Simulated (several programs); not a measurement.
**What each method gives for CuTlS2 (ordering on zincblende)**

CuTlS2 as one 4-atom ordering (P-4m2) on the zincblende lattice, relaxed with r2SCAN in the unnamed code, was computed with several methods. Space group P-4m2 (No. 115), tetragonal; a = 3.995 Å, c = 5.596 Å in the conventional setting, 22.33 Å³ an atom. Cu is surrounded by 4 S at 2.31 Å; S is surrounded by 2 Cu at 2.31 Å and 2 Tl at 2.59 Å; Tl is surrounded by 4 S at 2.59 Å. The cell comes from a prototype generator: it can be a known phase or a hypothetical one. Spin polarisation is off.

```cif
data_structure
_symmetry_space_group_name_H-M 'P-4m2'
_symmetry_Int_Tables_number 115
_cell_length_a 3.9953
_cell_length_b 3.9953
_cell_length_c 5.5959
_cell_angle_alpha 90.000
_cell_angle_beta 90.000
_cell_angle_gamma 90.000
_cell_volume 89.32
loop_
_atom_site_label
_atom_site_type_symbol
_atom_site_symmetry_multiplicity
_atom_site_Wyckoff_symbol
_atom_site_fract_x
_atom_site_fract_y
_atom_site_fract_z
_atom_site_occupancy
Cu1 Cu 1 a 0.00000 0.00000 0.00000 1
S1 S 2 g 0.00000 0.50000 0.20589 1
Tl1 Tl 1 c 0.50000 0.50000 0.50000 1
```

Gaps and times are for a single point on this cell; volume and bulk modulus come from each method's own relaxation or energy curve at fixed shape, which is too stiff where a cell has free coordinates or axes. Times are rough, from shared hosts (Arm Neoverse V1), and each method has its own mesh and cell size. A double dagger marks a value from a curve with shape and coordinates held. PM7 (MOPAC), GFN1-xTB (tblite), GFN2-xTB (tblite) treat a cluster of cells at its zone centre, which samples few k points: where these miss a band edge, the gap comes out too large for that reason alone. Gaps from k meshes are read at a limited set of points (mesh, symmetry points, PBE's band edges), so each method's own least gap may be somewhat smaller. xTB and the PM methods were fitted mostly to molecules, and can miss a solid's gap by electronvolts. Minimal bases can be far off for gaps. Times of the plane-wave ladder aren't listed, since it ran on unlike processors and cards. d marks a direct gap, i an indirect one (no mark: not told apart), a dash a value that wasn't computed or didn't pass its checks.

```csv
method,kind,gap (eV),own volume (Å³/atom),bulk modulus (GPa),atoms computed,processor time
PBEsol,semilocal,–,21.80,–,4,–
light PBE (260 eV and a coarse mesh),light plane-wave,0,–,–,4,1.8 s
GFN1-xTB (tblite),tight binding,0.01,23.64‡,66‡,cluster,–
GFN2-xTB (tblite),tight binding,0.03,23.86‡,44‡,cluster,–
PBE/SZV (CP2K),small basis,overlap 0.27,23.75‡,71‡,4,–
LDA,semilocal,overlap 0.26,21.09,–,4,–
PBE/single zeta (GPAW),small basis,overlap 0.20,–,–,4,–
PBE,semilocal,overlap 0.19,23.09,56‡,4,–
r2SCAN,semilocal,overlap 0.06,22.33,64‡,4,–
PBE/DZVP (CP2K),small basis,overlap 0.21,23.42‡,54‡,4,–
PBE+SOC,semilocal,overlap 0.16,–,–,4,–
PM7 (MOPAC),semi-empirical,6.65,–,–,cluster,–
PBE0,hybrid,0.64 d,–,–,4,–
HSE06,hybrid,0.04 d,22.40,–,4,–
HSE06+SOC,hybrid,0.08 d,–,–,4,–
```

Volumes against r2SCAN's: PBEsol -2.4 %, LDA -5.5 %, PBE +3.4 %, HSE06 +0.3 %.

With PBE and r2SCAN the bands overlap or touch, or nearly. Semilocal functionals can close a real gap, so this doesn't show a metal; small gaps of other methods may in turn close between the points read or with spin-orbit coupling, and the solid may be a semimetal.

Only the rows marked +SOC include spin-orbit coupling.
